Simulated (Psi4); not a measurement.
**HF/3ZaPa-NR (density fitting, sweep point 2) run of B2O2 (diboron dioxide)**

Aim: a single-point energy of B2O2 (diboron dioxide). 

The results are computed with Psi4 1.11.

4 further runs of the same task are left out: 4 set aside as unsound or not needed.

## Step 1: The system as given

The species is B2O2 (4 atoms), meant as a singlet with charge 0. As SMILES, `O=BB=O`. The coordinates come from a PBE0-D4/def2-TZVP relaxation.

Bond lengths: O1–B2 1.197 Å, B2–B3 1.640 Å, B3–O4 1.197 Å. Angles: O1–B2–B3 180.0°, B2–B3–O4 180.0°.

## Step 2: A single-point energy at HF/3ZaPa-NR (density fitting, sweep point 2)

File input.dat:

```
memory 1.6 GB

molecule geom {
  0 1
  O     -0.743090     0.459760     1.817650
  B     -0.302300     0.187070     0.739120
  B      0.302150    -0.186920    -0.739220
  O      0.743230    -0.459920    -1.817550
  symmetry c1
}

set {
  basis 3ZaPa-NR
  puream true
  scf_type df
}

e = energy('scf')
```

Command:

```bash
psi4 -n 1 input.dat output.dat
```

output.dat:

```text
[...]
  Running in c1 symmetry.
[...]
  Nuclear repulsion =   66.762222931000380
[...]
  Multiplicity = 1
[...]
  Nalpha       = 13
  Nbeta        = 13
[...]
    Number of basis functions: 156
[...]
   @DF-RHF iter   1:  -199.07251668563705   -1.53149e+00   4.63328e-03 ADIIS/DIIS
[...]
   @DF-RHF iter   7:  -199.26682415990371   -1.50662e-07   7.63313e-07 DIIS
[...]
    Orbital Energies [Eh]
    ---------------------
    Doubly Occupied:
       1A    -20.595213     2A    -20.595211     3A     -7.684862
       4A     -7.684028     5A     -1.362598     6A     -1.361784
       7A     -0.727780     8A     -0.663089     9A     -0.641005
      10A     -0.563466    11A     -0.563466    12A     -0.541131
      13A     -0.541131
[...]
  @DF-RHF Final Energy:  -199.26682415990371
   => Energetics <=
    Nuclear Repulsion Energy =             66.7622229310003803
    One-Electron Energy =                -405.0083405723147507
    Two-Electron Energy =                 138.9792934814106502
    Total Energy =                       -199.2668241599037060
[...]
 Multipole Moments:
 ------------------------------------------------------------------------------------
     Multipole            Electronic (a.u.)      Nuclear  (a.u.)        Total (a.u.)
 ------------------------------------------------------------------------------------
 L = 1.  Multiply by 2.5417464519 to convert [e a0] to [Debye]
 Dipole X            :         -0.0004732            0.0001644           -0.0003088
 Dipole Y            :          0.0005060           -0.0001757            0.0003303
 Dipole Z            :         -0.0003277            0.0001134           -0.0002144
 Magnitude           :                                                    0.0005004
[...]
```

Wall time 4.8 s (1 thread of Intel Xeon at 2.70GHz, shared host); peak memory 0.33 GiB.

## Step 3: Summary of results

Level: HF/3ZaPa-NR (density fitting, sweep point 2).

| quantity | value |
| --- | --- |
| total energy | -199.26682 Eh |
| dipole moment | 0.00 D |
| HOMO energy | -14.72 eV |
| LUMO energy | 0.61 eV |
| HOMO–LUMO gap | 15.34 eV |
